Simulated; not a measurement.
**C2H7BO: atomisation energy from a Python script**

How much energy holds C2H7BO together? Wanted for C2H7BO: an atomisation energy.

Computed with an electronic-structure code through its Python package. Level of theory: B3LYP/def2-TZVPP.

## (1) The structure

Bond lengths: C1–B2 1.546 Å, B2–C3 1.564 Å, B2–O4 1.423 Å, C1–H5 1.164 Å, C1–H6 1.155 Å, C1–H7 1.106 Å, C3–H8 1.091 Å, C3–H9 1.151 Å, C3–H10 1.124 Å, O4–H11 1.079 Å. Angles (14 of 16 angles, heavy atoms first): C1–B2–C3 119.2°, C1–B2–O4 121.2°, C3–B2–O4 119.5°, B2–C1–H5 110.0°, B2–C1–H6 111.0°, B2–C1–H7 114.2°, B2–C3–H8 112.2°, B2–C3–H9 111.1°, B2–C3–H10 112.3°, B2–O4–H11 102.2°, H5–C1–H6 104.2°, H5–C1–H7 108.5°, H6–C1–H7 108.3°, H8–C3–H9 105.7°.

The script holds or builds the structure itself.

## (2) Script

Input file tae_c2h7bo.py:

```python
# -*- coding: utf-8 -*-
"""Atomisation energy of C2H7BO at the given geometry."""

from collections import Counter

import dft as az


def single_point(molecule, charge=0, unpaired=0):
    calc = (
        molecule.calculation()
        .basis(gaussian="def2-TZVPP")
        .functional("b3lyp")
    )
    if charge:
        calc = calc.charge(charge)
    if unpaired:
        calc = calc.spin("collinear", total=unpaired)
    report = calc.run(threads=1).report
    if report["published_state_doubts"]:
        print("  doubts:", report["published_state_doubts"])
    return report["free_energy_ev"]


def main():
    mol = (
        az.Crystal.molecule()
        .atom("C", (-0.0456, 1.246, -0.603))
        .atom("B", (-0.103, -0.268, -0.2947))
        .atom("C", (0.5374, -0.8015, 1.029))
        .atom("O", (-0.6366, -1.192, -1.2368))
        .atom("H", (-0.597, 1.4703, -1.6028))
        .atom("H", (-0.6314, 1.8526, 0.1867))
        .atom("H", (0.9795, 1.6567, -0.6672))
        .atom("H", (0.5132, -1.8903, 1.0879))
        .atom("H", (1.6489, -0.5107, 1.0985))
        .atom("H", (0.0649, -0.3493, 1.9432))
        .atom("H", (-1.6649, -1.2708, -0.9202))
    )

    # Hund ground states
    unpaired = {"C": 2, "B": 1, "O": 2, "H": 1}
    counts = Counter(site.symbol for site in mol.cartesian_sites)
    atom_energy = {s: single_point(az.Crystal.molecule().atom(s, (0, 0, 0)), 0, unpaired[s]) for s in counts}
    whole = single_point(mol, 0, 0)
    for s, e in atom_energy.items():
        print(f"{s:2s} x{counts[s]}  {e:14.5f} eV")
    print(f"C2H7BO: {whole:.5f} eV")
    split = sum(counts[s] * e for s, e in atom_energy.items()) - whole
    print(f"atomisation energy (no zero-point term): {23.060548 * split:.1f} kcal/mol, {split / sum(counts.values()):.3f} eV an atom")


if __name__ == "__main__":
    main()
```

## (3) What the engine is handed

The package turns the script's settings into the engine's input (first run):

```yaml
crystal:
  periodic: [false, false, false]
  atoms:
    - { symbol: C, position_ang: [0.0, 0.0, 0.0] }
basis:
  gaussian:
    orbitals: def2-TZVPP
hamiltonian:
  xc: b3lyp
magnetization:
  spin_polarized: true
  initial_magnetization: 2.0
```

## (4) The run

Run with:

```console
$ python tae_c2h7bo.py
```

Log:

```text
C  x2     -1030.20887 eV
B  x1      -671.13944 eV
O  x1     -2043.47374 eV
H  x7       -13.66431 eV
C2H7BO: -4914.80092 eV
atomisation energy (no zero-point term): 1017.4 kcal/mol, 4.011 eV an atom
```

Run time: 6.9 s. Hardware: 1 thread of Arm Neoverse V1, shared host; peak memory 0.39 GiB.

## (5) What changed from run to run

The engine's inputs for some of the other runs:

Run 2, against run 1:

```diff
@@ -4 +4 @@
-    - { symbol: C, position_ang: [0.0, 0.0, 0.0] }
+    - { symbol: B, position_ang: [0.0, 0.0, 0.0] }
@@ -12 +12 @@
-  initial_magnetization: 2.0
+  initial_magnetization: 1.0
```

Run 4, against run 1:

```diff
@@ -4 +4 @@
-    - { symbol: C, position_ang: [0.0, 0.0, 0.0] }
+    - { symbol: H, position_ang: [0.0, 0.0, 0.0] }
@@ -12 +12 @@
-  initial_magnetization: 2.0
+  initial_magnetization: 1.0
```

Run 5, against run 1:

```diff
@@ -4 +4,11 @@
-    - { symbol: C, position_ang: [0.0, 0.0, 0.0] }
+    - { symbol: C, position_ang: [-0.0456, 1.246, -0.603] }
+    - { symbol: B, position_ang: [-0.103, -0.268, -0.2947] }
+    - { symbol: C, position_ang: [0.5374, -0.8015, 1.029] }
+    - { symbol: O, position_ang: [-0.6366, -1.192, -1.2368] }
+    - { symbol: H, position_ang: [-0.597, 1.4703, -1.6028] }
+    - { symbol: H, position_ang: [-0.6314, 1.8526, 0.1867] }
+    - { symbol: H, position_ang: [0.9795, 1.6567, -0.6672] }
+    - { symbol: H, position_ang: [0.5132, -1.8903, 1.0879] }
+    - { symbol: H, position_ang: [1.6489, -0.5107, 1.0985] }
+    - { symbol: H, position_ang: [0.0649, -0.3493, 1.9432] }
+    - { symbol: H, position_ang: [-1.6649, -1.2708, -0.9202] }
@@ -10,3 +19,0 @@
-magnetization:
-  spin_polarized: true
-  initial_magnetization: 2.0
```

Lines on the test bed's own set-up are left out of the output.

A comment line of the script is reworded here; the code is as run.

## (6) The runs side by side

The 5 runs, in the order started:

```csv
run,system,unpaired or total moment,energy (eV),<S²>,SCF cycles,CPU time (s)
1,C,2,-1030.2089,2.00,11,0.17
2,B,1,-671.1394,0.75,11,0.18
3,O,2,-2043.4737,2.00,12,0.18
4,H,1,-13.6643,0.75,8,0.06
5,C2H7BO,not set,-4914.8009,0.00,17,5.8
```

Totals carry meaning only in balanced differences at one level of theory.

## (7) Results

| quantity | value |
| --- | --- |
| atomisation energy, no zero point | 1017.4 kcal/mol |
| runs compared | 5 |

**Reading.** Zero-point motion and spin-orbit terms of the atoms are left out, and both would lower it. 1017.4 kcal/mol from the electronic energies, without the zero-point term. Caveats:
- The geometry is a force-field or estimated start, not a minimum of this method, and the basis set is short of its limit. All parts are taken at fixed geometry, without zero-point energy.
- b3lyp holds the VWN-RPA fit, as in Gaussian; the form of ORCA and Turbomole is b3lyp5.
